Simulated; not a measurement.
# Lu3AlN: from a guess to a relaxed structure, part 2 of 3

Where does this trial cell of Lu3AlN go when cell and atoms are let free?

DFT PBE, scalar-relativistic, plane waves, PAW. Earlier steps stand in the parts before.

### Step 3. A loose first relaxation

input.yaml reads:

```yaml
crystal:
  lattice:
    - [3.02170432, 1.7445818, 3.74207175]
    - [-3.02170432, 1.7445818, 3.74207175]
    - [0.0, -3.4891636, 3.74207175]
  atoms:
    - { symbol: Lu, position: [0.5, 0.5, 0.0] }
    - { symbol: Lu, position: [0.0, 0.5, 0.5] }
    - { symbol: Lu, position: [0.5, 0.0, 0.5] }
    - { symbol: Al, position: [0.5, 0.5, 0.5] }
    - { symbol: "N", position: [0.0, 0.0, 0.0] }
basis:
  ecutwfc: 420
kpoints:
  mp_grid: { grid: [6, 6, 6] }
hamiltonian:
  xc: pbe
scf:
  occupations: { method: gaussian, width: 0.1 }
  lower_state_search: "off"
output:
  forces: true
  stress: true
  eigenvalues: true
relax:
  adjacent_minimum: "off"
  f_tol: 0.04
  max_steps: 70
  cell: { stress_tol: 0.4 }
```

Started as:

```sh
> dft run input.yaml --threads 1 --pin off --max-ram 2560MiB --backend cpu --events-out ev --progress --plain --runs-dir out
```

Standard output:

```text
Warning: RAYON_NUM_THREADS=1 ignored (pool sized by the plan → 1); use --threads N
Engine: dft, x86_64-unknown-linux-gnu
Pseudopotentials: kind: paw
Pseudopotential: Lu, paw, valence charge 25, recommended cutoff 420 eV (normal), Lu.paw
Pseudopotential: Al, paw, valence charge 3, recommended cutoff 420 eV (normal), Al.paw
Pseudopotential: N, paw, valence charge 5, recommended cutoff 420 eV (normal), N.paw
Functional definition: PBE
  parameter kappa = 0.804
  parameter beta = 0.06672455060314922
  exchange = pbe_x(kappa = kappa, mu = beta*pi^2/3)
  correlation = pbe_c(beta = beta)
Crystal: 5 atoms, lattice volume = 118.360 Å³
Basis set: ecut = 420 eV, 2335 PW (Γ), exchange–correlation on 72×72×72 points (8 copies of the dense FFT grid, shifted against one another)
Bands: 50, of which v1, the nominal top of the filled ones, is band 42 counted from 1 (41 counted from 0)
Symmetry: 12 space group operations
Space group: R-3m (ITA 166), of the structure as read, at distance tolerance 4.9e-5 Å
k-points: 32 of 216
Non-local potential: Lu, projectors of the file, l = 0: 3, l = 1: 2, l = 2: 2, l = 3: 3
Non-local potential: Al, projectors of the file, l = 0: 2, l = 1: 2, l = 2: 1
Non-local potential: N, projectors of the file, l = 0: 2, l = 1: 2, l = 2: 1
PAW form: soft (Blöchl's): semilocal exchange-correlation on the pseudo side does not see the compensation charge
PAW one-centre angular grid: Lu, 590 points (default); XC on 64 Gauss nodes
PAW one-centre angular grid: Al, 110 points (default); XC on 64 Gauss nodes
PAW one-centre angular grid: N, 110 points (default); XC on 64 Gauss nodes
Initial density: superposition of atomic densities (neutral atoms: chi_scale 0, normalization atom), corrected by the library's trained network
Initial wavefunctions: pseudopotential atomic-orbital guess
Functional: x = pbe(κ = 0.804, μ = 0.2195149727645171), c = pbe(β = 0.06672455060314922)
SCF iter   1: F=—  HF=-45112.210740 eV  |F-HF|=—  |Δ(HF+E_count)|=         —  Δρ=7.96e-3  dr2=1.32e-1  ethr=1.77e-3  ⟨swp⟩=7.3  Hψ=7324  notcnv=0
preconditioner: auto → Kerker (q_TF=auto, 2.572 Å⁻¹)  [metal: Δε(μ)=0.013 eV  Ē_g=11.751 eV  σ=0.100 eV  W_gap=0.07  n_scr=32 (ndim 8)  ℏωp=30.0 eV  f_vac=0.000  D(μ)=4.05/eV (n_scr^D=26)]
SCF iter   2: F=—  HF=-45112.193712 eV  |F-HF|=—  |Δ(HF+E_count)|=   1.70e-2  Δρ=3.45e-3  dr2=3.21e-2  ethr=1.58e-4  ⟨swp⟩=2.3  Hψ=3138  notcnv=0  defer=17
SCF iter   3: F=—  HF=-45112.192075 eV  |F-HF|=—  |Δ(HF+E_count)|=   1.64e-3  Δρ=1.33e-3  dr2=3.57e-3  ethr=3.87e-5  ⟨swp⟩=2.0  Hψ=2405  notcnv=0  defer=17
SCF iter   4: F=—  HF=-45112.190670 eV  |F-HF|=—  |Δ(HF+E_count)|=   1.41e-3  Δρ=1.01e-3  dr2=1.49e-3  ethr=4.30e-6  ⟨swp⟩=3.5  Hψ=3949  notcnv=0  defer=17
SCF iter   5: F=—  HF=-45112.190381 eV  |F-HF|=—  |Δ(HF+E_count)|=   2.89e-4  Δρ=3.20e-4  dr2=3.53e-4  ethr=1.80e-6  ⟨swp⟩=2.0  Hψ=2488  notcnv=0  defer=17
SCF iter   6: F=—  HF=-45112.190338 eV  |F-HF|=—  |Δ(HF+E_count)|=   4.34e-5  Δρ=1.47e-4  dr2=2.78e-5  ethr=4.25e-7  ⟨swp⟩=2.2  Hψ=2542  notcnv=0  defer=17
SCF iter   7: F=—  HF=-45112.190371 eV  |F-HF|=—  |Δ(HF+E_count)|=   3.36e-5  Δρ=4.61e-5  dr2=3.23e-6  ethr=3.34e-8  ⟨swp⟩=2.1  Hψ=2974  notcnv=0  defer=26
SCF iter   8: F=—  HF=-45112.190372 eV  |F-HF|=—  |Δ(HF+E_count)|=   5.62e-7  Δρ=1.47e-5  dr2=3.03e-7  ethr=3.89e-9  ⟨swp⟩=2.6  Hψ=3452  notcnv=0  defer=26
SCF iter   9: F=-45112.190372 eV  HF=-45112.190372 eV  |F-HF|=9.91e-9  |Δ(HF+E_count)|=   1.37e-8  Δρ=4.06e-6  dr2=2.81e-8  ethr=1.20e-10  ⟨swp⟩=14.2  Hψ=11294  notcnv=0
SCF 1 converged in 9 iterations: F = -45112.190372 eV  dr2 = 2.81e-8
relax step   1: F+E_penalty+E_count = -45112.19037202 eV  Δ(F+E_penalty+E_count) = +0.000e0 eV  max|allowed force component| = 4.733e-29 eV/Å  Δτ_max = 0.0000 Å  P = +9.644 GPa  Ω = 118.360 Å³  (9 SCF iters, dr2 threshold 1.00e-7 eV, accepted)
Crystal: 5 atoms, lattice volume = 130.776 Å³
Basis set: ecut = 420 eV, 2569 PW (Γ), exchange–correlation on 72×72×72 points (8 copies of the dense FFT grid, shifted against one another)
Initial density: handed on by an earlier stage of this run
Initial wavefunctions: those handed on with the density
iter 1 solved again at ethr=2.16e-3 eV; its pass at ethr=3.10e-3 eV (dr2=1.80e0 eV) is discarded
SCF iter   1: F=—  HF=-45112.948660 eV  |F-HF|=—  |Δ(HF+E_count)|=         —  Δρ=2.50e-2  dr2=1.79e0  ethr=2.16e-3  ⟨swp⟩=1.6  Hψ=11677  notcnv=0
preconditioner: auto → LDOS  [metal: Δε(μ)=0.007 eV  Ē_g=11.688 eV  σ=0.100 eV  W_gap=0.04  n_scr=32 (ndim 8)  ℏωp=28.5 eV  f_vac=0.058  D(μ)=5.74/eV (n_scr^D=50)  β→1.0]
SCF iter   2: F=—  HF=-45112.748540 eV  |F-HF|=—  |Δ(HF+E_count)|=   2.00e-1  Δρ=1.15e-2  dr2=1.33e-1  ethr=2.15e-3  ⟨swp⟩=4.6  Hψ=3155  notcnv=0
SCF iter   3: F=—  HF=-45112.776059 eV  |F-HF|=—  |Δ(HF+E_count)|=   2.75e-2  Δρ=8.15e-3  dr2=1.19e-1  ethr=1.60e-4  ⟨swp⟩=3.0  Hψ=4076  notcnv=0  defer=74
SCF iter   4: F=—  HF=-45112.751038 eV  |F-HF|=—  |Δ(HF+E_count)|=   2.50e-2  Δρ=5.10e-3  dr2=4.75e-2  ethr=1.43e-4  ⟨swp⟩=3.4  Hψ=3748  notcnv=0  defer=74
SCF iter   5: F=—  HF=-45112.749416 eV  |F-HF|=—  |Δ(HF+E_count)|=   1.62e-3  Δρ=8.67e-4  dr2=7.13e-4  ethr=5.72e-5  ⟨swp⟩=2.5  Hψ=3029  notcnv=0  defer=73
SCF iter   6: F=—  HF=-45112.750176 eV  |F-HF|=—  |Δ(HF+E_count)|=   7.60e-4  Δρ=3.55e-4  dr2=1.58e-4  ethr=8.59e-7  ⟨swp⟩=3.1  Hψ=3953  notcnv=0  defer=73
SCF iter   7: F=—  HF=-45112.750310 eV  |F-HF|=—  |Δ(HF+E_count)|=   1.34e-4  Δρ=2.26e-4  dr2=4.41e-5  ethr=1.91e-7  ⟨swp⟩=3.4  Hψ=4060  notcnv=0  defer=73
SCF iter   8: F=—  HF=-45112.750298 eV  |F-HF|=—  |Δ(HF+E_count)|=   1.15e-5  Δρ=6.84e-5  dr2=4.39e-6  ethr=5.31e-8  ⟨swp⟩=3.2  Hψ=4055  notcnv=0  defer=73
SCF iter   9: F=-45112.750298 eV  HF=-45112.750298 eV  |F-HF|=2.98e-8  |Δ(HF+E_count)|=   1.39e-7  Δρ=9.52e-6  dr2=7.24e-8  ethr=6.02e-10  ⟨swp⟩=15.0  Hψ=13790  notcnv=0
SCF 2 converged in 9 iterations: F = -45112.750298 eV  dr2 = 7.24e-8
relax step   2: F+E_penalty+E_count = -45112.75029796 eV  Δ(F+E_penalty+E_count) = -5.599e-1 eV  max|allowed force component| = 2.558e-28 eV/Å  Δτ_max = 0.0000 Å  P = +3.715 GPa  Ω = 130.776 Å³  energy of the carried Pulay correction = -8.471e-3 eV  (9 SCF iters, dr2 threshold 5.00e-7 eV, accepted)
Crystal: 5 atoms, lattice volume = 137.504 Å³
Basis set: ecut = 420 eV, 2671 PW (Γ), exchange–correlation on 72×72×72 points (8 copies of the dense FFT grid, shifted against one another)
iter 1 solved again at ethr=6.60e-4 eV; its pass at ethr=3.10e-3 eV (dr2=5.48e-1 eV) is discarded
SCF iter   1: F=—  HF=-45113.043453 eV  |F-HF|=—  |Δ(HF+E_count)|=         —  Δρ=1.32e-2  dr2=5.48e-1  ethr=6.60e-4  ⟨swp⟩=1.8  Hψ=12049  notcnv=0
preconditioner: auto → LDOS  [metal: Δε(μ)=0.043 eV  Ē_g=11.652 eV  σ=0.100 eV  W_gap=0.24  n_scr=32 (ndim 8)  ℏωp=27.8 eV  f_vac=0.080  D(μ)=5.58/eV (n_scr^D=50)  β→1.0]
SCF iter   2: F=—  HF=-45112.976471 eV  |F-HF|=—  |Δ(HF+E_count)|=   6.70e-2  Δρ=6.47e-3  dr2=6.53e-2  ethr=6.60e-4  ⟨swp⟩=2.8  Hψ=2062  notcnv=0
SCF iter   3: F=—  HF=-45113.000383 eV  |F-HF|=—  |Δ(HF+E_count)|=   2.39e-2  Δρ=4.67e-3  dr2=4.35e-2  ethr=7.87e-5  ⟨swp⟩=3.6  Hψ=4383  notcnv=0  defer=9
SCF iter   4: F=—  HF=-45112.985032 eV  |F-HF|=—  |Δ(HF+E_count)|=   1.54e-2  Δρ=2.91e-3  dr2=1.28e-2  ethr=5.25e-5  ⟨swp⟩=3.1  Hψ=4333  notcnv=0  defer=14
SCF iter   5: F=—  HF=-45112.982935 eV  |F-HF|=—  |Δ(HF+E_count)|=   2.10e-3  Δρ=6.63e-4  dr2=4.67e-4  ethr=1.54e-5  ⟨swp⟩=3.3  Hψ=4144  notcnv=0  defer=7
SCF iter   6: F=—  HF=-45112.983231 eV  |F-HF|=—  |Δ(HF+E_count)|=   2.97e-4  Δρ=2.11e-4  dr2=7.77e-5  ethr=5.63e-7  ⟨swp⟩=3.1  Hψ=3704  notcnv=0  defer=7
SCF iter   7: F=—  HF=-45112.983245 eV  |F-HF|=—  |Δ(HF+E_count)|=   1.37e-5  Δρ=4.65e-5  dr2=2.84e-6  ethr=9.37e-8  ⟨swp⟩=2.6  Hψ=2959  notcnv=0  defer=7
SCF iter   8: F=—  HF=-45112.983245 eV  |F-HF|=—  |Δ(HF+E_count)|=   2.39e-7  Δρ=1.81e-5  dr2=7.63e-7  ethr=6.02e-10  ⟨swp⟩=17.3  Hψ=12937  notcnv=0
SCF iter   9: F=-45112.983245 eV  HF=-45112.983245 eV  |F-HF|=3.54e-9  |Δ(HF+E_count)|=   3.52e-8  Δρ=4.04e-6  dr2=1.56e-8  ethr=6.02e-10  ⟨swp⟩=6.2  Hψ=7951  notcnv=0
SCF 3 converged in 9 iterations: F = -45112.983245 eV  dr2 = 1.56e-8
relax step   3: F+E_penalty+E_count = -45112.98324525 eV  Δ(F+E_penalty+E_count) = -2.329e-1 eV  max|allowed force component| = 3.364e-29 eV/Å  Δτ_max = 0.0000 Å  P = +1.151 GPa  Ω = 137.504 Å³  energy of the carried Pulay correction = -1.251e-2 eV  (9 SCF iters, dr2 threshold 5.00e-7 eV, accepted)
[... 12 lines left out ...]
relax step   4: F+E_penalty+E_count = -45113.19046808 eV  Δ(F+E_penalty+E_count) = -2.072e-1 eV  max|allowed force component| = 5.020e-29 eV/Å  Δτ_max = 0.0000 Å  P = +0.478 GPa  Ω = 138.681 Å³  energy of the carried Pulay correction = -1.283e-2 eV  (7 SCF iters, dr2 threshold 5.00e-7 eV, accepted)
[... 12 lines left out ...]
relax step   5: F+E_penalty+E_count = -45113.34750749 eV  Δ(F+E_penalty+E_count) = -1.570e-1 eV  max|allowed force component| = 2.356e-28 eV/Å  Δτ_max = 0.0000 Å  P = +0.201 GPa  Ω = 138.500 Å³  energy of the carried Pulay correction = -1.228e-2 eV  (7 SCF iters, dr2 threshold 5.00e-7 eV, accepted)
[... 12 lines left out ...]
relax step   6: F+E_penalty+E_count = -45113.40663198 eV  Δ(F+E_penalty+E_count) = -5.912e-2 eV  max|allowed force component| = 4.030e-29 eV/Å  Δτ_max = 0.0000 Å  P = -0.217 GPa  Ω = 138.847 Å³  energy of the carried Pulay correction = -1.209e-2 eV  (7 SCF iters, dr2 threshold 5.00e-7 eV, accepted)
[... 13 lines left out ...]
relax step   7: F+E_penalty+E_count = -45113.52258283 eV  Δ(F+E_penalty+E_count) = -1.160e-1 eV  max|allowed force component| = 1.482e-28 eV/Å  Δτ_max = 0.0000 Å  P = +0.612 GPa  Ω = 138.847 Å³  stress off target by 2.13e0 GPa  SCF on the basis re-selected at this cell (its energy is not comparable with the rows above)  (8 SCF iters)
[... 13 lines left out ...]
relax step   8: F+E_penalty+E_count = -45113.55838034 eV  Δ(F+E_penalty+E_count) = -3.580e-2 eV  max|allowed force component| = 5.827e-29 eV/Å  Δτ_max = 0.0000 Å  P = +0.213 GPa  Ω = 140.589 Å³  energy of the carried Pulay correction = -1.067e-3 eV  (7 SCF iters, dr2 threshold 5.00e-7 eV, accepted)
[... 12 lines left out ...]
relax step   9: F+E_penalty+E_count = -45113.56362347 eV  Δ(F+E_penalty+E_count) = -5.243e-3 eV  max|allowed force component| = 1.027e-28 eV/Å  Δτ_max = 0.0000 Å  P = +0.047 GPa  Ω = 141.488 Å³  energy of the carried Pulay correction = -1.650e-3 eV  (7 SCF iters, dr2 threshold 5.00e-7 eV, accepted)
iter 1 solved again at ethr=5.80e-7 eV; its pass at ethr=3.10e-3 eV (dr2=4.81e-4 eV) is discarded
SCF iter   1: F=—  HF=-45113.566402 eV  |F-HF|=—  |Δ(HF+E_count)|=         —  Δρ=1.33e-4  dr2=5.60e-6  ethr=5.80e-7  ⟨swp⟩=4.1  Hψ=12748  notcnv=0
preconditioner: auto → LDOS  [metal: Δε(μ)=0.042 eV  Ē_g=11.627 eV  σ=0.100 eV  W_gap=0.23  n_scr=32 (ndim 8)  ℏωp=27.4 eV  f_vac=0.140  D(μ)=3.76/eV (n_scr^D=26)  β→1.0]
SCF iter   2: F=—  HF=-45113.566544 eV  |F-HF|=—  |Δ(HF+E_count)|=   1.41e-4  Δρ=3.75e-5  dr2=2.14e-6  ethr=6.75e-9  ⟨swp⟩=2.9  Hψ=3672  notcnv=0
SCF iter   3: F=—  HF=-45113.566543 eV  |F-HF|=—  |Δ(HF+E_count)|=   2.91e-7  Δρ=2.10e-5  dr2=4.42e-7  ethr=2.58e-9  ⟨swp⟩=3.0  Hψ=3913  notcnv=0
SCF iter   4: F=—  HF=-45113.566543 eV  |F-HF|=—  |Δ(HF+E_count)|=   2.52e-7  Δρ=4.23e-6  dr2=1.39e-8  ethr=5.33e-10  ⟨swp⟩=3.2  Hψ=3770  notcnv=0
SCF iter   5: F=-45113.566543 eV  HF=-45113.566543 eV  |F-HF|=2.10e-9  |Δ(HF+E_count)|=   3.94e-8  Δρ=1.13e-6  dr2=7.81e-10  ethr=3.86e-12  ⟨swp⟩=8.8  Hψ=9849  notcnv=0
SCF 10 converged in 5 iterations: F = -45113.566543 eV  dr2 = 7.81e-10
relax step  10: F+E_penalty+E_count = -45113.56654308 eV  Δ(F+E_penalty+E_count) = -2.920e-3 eV  max|allowed force component| = 6.102e-29 eV/Å  Δτ_max = 0.0000 Å  P = +0.061 GPa  Ω = 141.488 Å³  stress off target by 1.11e-1 GPa  SCF on the basis re-selected at this cell (its energy is not comparable with the rows above)  (5 SCF iters)
basis re-selected at this cell: Δ(F+E_penalty+E_count) = -2.920e-3 eV, ΔP = +0.013 GPa vs the last step (what re-selecting the basis moved, of the pressure what is left beyond the Pulay correction that the steps carried, after the strain that the cell walked since its last selection, with what the two solves' SCF thresholds leave and, on support functions, any second-order correction that the steps lacked; it is no measure of the basis error at this ecutwfc). This SCF's stress stands 1.11e-1 GPa from its target on what of the cell is left free (relax.cell.stress_tol is 4.00e-1 GPa) and its largest allowed force component is 6.10e-29 eV/Å (relax.f_tol is 4.00e-2 eV/Å): within both
SCF converged after 5 iterations
Free energy (F): -45113.566543 eV
Harris-Foulkes:  -45113.566543 eV  (|F-HF|=2.10e-9)
Internal energy: -45113.547750 eV  (E = F + TS)
E sigma→0 (E₀):  -45113.557146 eV
Entropy (-TS):   -0.018794 eV (-3.759 meV/atom)
Fermi energy:    8.698464 eV
--- Per-component energies (eV) ---
  E_band       = -379.107715
  E_kinetic    = 1401.669973
  E_local      = -25853.756067  (includes V_loc(G=0)·N_el)
  E_nonlocal   = 1789.412464
  E_hartree    = 11063.778130
  E_xc         = -750.628071
  E_vxc        = -875.123316  (∫ρ·V_xc dr)
  E_paw        = -22718.245293  (= ΣΔE_a)
  E_vpaw       = 1031.132596  (= ΣTr[D̂ρ^β])
  E_aug_tail   = 0.000195  (compensation charges beyond the density's cutoff)
  E_ewald      = -10045.779080
  E_smearing   = -0.018794  (= −TS)
  E_closure    = -0.000000  (closes the sum)
  Σ components = -45113.566543   (vs F -45113.566543, Δ=0.00e0)
--- Forces (eV/Å), atoms counted from 1 ---
  atom   1  Lu     0.00000000     0.00000000     0.00000000
  atom   2  Lu     0.00000000     0.00000000     0.00000000
  atom   3  Lu     0.00000000     0.00000000    -0.00000000
  atom   4  Al     0.00000000    -0.00000000    -0.00000000
  atom   5  N      0.00000000     0.00000000    -0.00000000
  max |Σ_I F_I| component: 2.00e-28 eV/Å
--- Stress (GPa, compression-positive) ---
        0.035439       0.000000      -0.000000
        0.000000       0.035439       0.000000
       -0.000000       0.000000       0.110820
  P = ⅓ Tr σ = 0.0606 GPa (0.606 kbar)
--- Band table (eV; the first three rows and the last of 32) ---
  k-point 0: bands = ["-47.7910", "-47.6559", "-47.6559", "-19.4305", "-18.8300", "-18.8300", "-18.5453", "-18.3230", "-18.3230", "-18.0210", "-17.7848", "-17.7848", "-3.4588", "2.5185", "3.3499", "3.3917", "3.3917", "3.4014", "3.4216", "3.4311", "3.4311", "3.4837", "3.4837", "3.4914", "3.5254", "3.5254", "3.5273", "3.5525", "3.5525", "3.5601", "3.5601", "3.5750", "3.5774", "3.5774", "3.6142", "6.0688", "7.2473", "7.2473", "7.5937", "7.8205", "7.9860", "7.9860", "9.3006", "9.3006", "9.5554", "10.0781", "10.0781", "10.2377", "11.1073", "11.1073"]
  k-point 1: bands = ["-47.7831", "-47.6640", "-47.6559", "-19.3551", "-18.8185", "-18.7757", "-18.5320", "-18.3376", "-18.3233", "-18.0633", "-17.8931", "-17.8040", "-3.4195", "2.6568", "3.3578", "3.3948", "3.4002", "3.4080", "3.4271", "3.4326", "3.4377", "3.4838", "3.4884", "3.4950", "3.5213", "3.5233", "3.5249", "3.5363", "3.5454", "3.5508", "3.5576", "3.5653", "3.5703", "3.5767", "3.6000", "6.2384", "6.7674", "6.9838", "7.5508", "7.7949", "8.1996", "8.5011", "9.0413", "9.1669", "9.3220", "10.1090", "10.4308", "10.7576", "11.1600", "11.4495"]
  k-point 2: bands = ["-47.7627", "-47.6848", "-47.6559", "-19.1819", "-18.7528", "-18.6260", "-18.4970", "-18.3778", "-18.3249", "-18.2001", "-18.1716", "-17.8301", "-3.3393", "2.9549", "3.3784", "3.3963", "3.4228", "3.4237", "3.4405", "3.4451", "3.4558", "3.4748", "3.4955", "3.4966", "3.5034", "3.5095", "3.5124", "3.5204", "3.5236", "3.5356", "3.5455", "3.5574", "3.5652", "3.5758", "3.5795", "6.0478", "6.7079", "6.7847", "7.3886", "7.5777", "8.1098", "8.8377", "9.0704", "9.2273", "9.7511", "10.4662", "11.0016", "11.0820", "11.3716", "11.5222"]
  k-point 31: bands = ["-47.7909", "-47.6559", "-47.6559", "-19.4314", "-18.8303", "-18.8303", "-18.5523", "-18.3212", "-18.3212", "-18.0209", "-17.7848", "-17.7848", "-3.4458", "3.3434", "3.3546", "3.3919", "3.3919", "3.4099", "3.4305", "3.4305", "3.4784", "3.4830", "3.4830", "3.5266", "3.5266", "3.5279", "3.5523", "3.5523", "3.5640", "3.5640", "3.5754", "3.5780", "3.5780", "3.6143", "4.2251", "4.4097", "7.0323", "7.2437", "7.2437", "7.2857", "7.2857", "8.0208", "8.8767", "8.8767", "9.2906", "10.3625", "10.6751", "10.6751", "10.9757", "13.4534"]
--- Relaxed structure (8 steps of the walk, 8 accepted, 2 SCFs on fresh bases) ---
  F+E_penalty+E_count = -45113.56654308 eV   max|allowed force component| = 6.102e-29 eV/Å   (the final SCF, on the basis selected at the relaxed cell)
  cell:  # Å, volume = 141.4878 Å³
    - [2.899047509918057, 1.6737658602447045, 4.859793958267368]
    - [-2.899047509918057, 1.6737658602447045, 4.859793958267368]
    - [1.2381627226012896e-16, -3.347531720489409, 4.859793958267368]
  atoms:
    - { symbol: Lu, position: [0.5000000000000001, 0.5, 0.0] }
    - { symbol: Lu, position: [1.1102230246251565e-16, 0.5, 0.5] }
    - { symbol: Lu, position: [0.5, 0.0, 0.5] }
    - { symbol: Al, position: [0.5, 0.49999999999999994, 0.5] }
    - { symbol: N, position: [1.6204675232925347e-34, -7.751717837638751e-35, -6.140295660958868e-35] }
```

Run time: 2.7 min. Hardware: 1 thread of Intel Xeon at 2.70GHz, shared host; peak memory 0.54 GiB.

The steps of the relaxation:

```csv
step,E - E(step 1) (eV/cell),largest force component (eV/Å),pressure (GPa),volume (Å³)
1,0.0000,0.0000,9.64,118.36
2,-0.5599,0.0000,3.72,130.78
3,-0.7929,0.0000,1.15,137.50
4,-1.0001,0.0000,0.48,138.68
5,-1.1571,0.0000,0.20,138.50
6,-1.2163,0.0000,-0.22,138.85
7,-1.3322,0.0000,0.61,138.85
8,-1.3680,0.0000,0.21,140.59
9,-1.3733,0.0000,0.05,141.49
10,-1.3762,0.0000,0.06,141.49
```

Step 1 is the start. Steps 7, 10 each repeat the geometry before them on a plane-wave basis chosen anew, so the energy can jump there without any move.

Lengths and angles in the start's conventional setting:

|  | before | after | change |
| --- | --- | --- | --- |
| a (Å) | 6.043 | 5.798 | -4.1 % |
| b (Å) | 6.043 | 5.798 | -4.1 % |
| c (Å) | 11.226 | 14.579 | +29.9 % |
| volume (Å³/atom) | 23.67 | 28.30 | +19.5 % |
| shortest distance (Å) | 2.558 | 2.899 | +13.3 % |
| space group (0.01 Å) | R-3m | R-3m | same |

The run keeps the 12 symmetry operations of the start, so it could not have lowered the symmetry.

(Continued in part 3 of 3.)
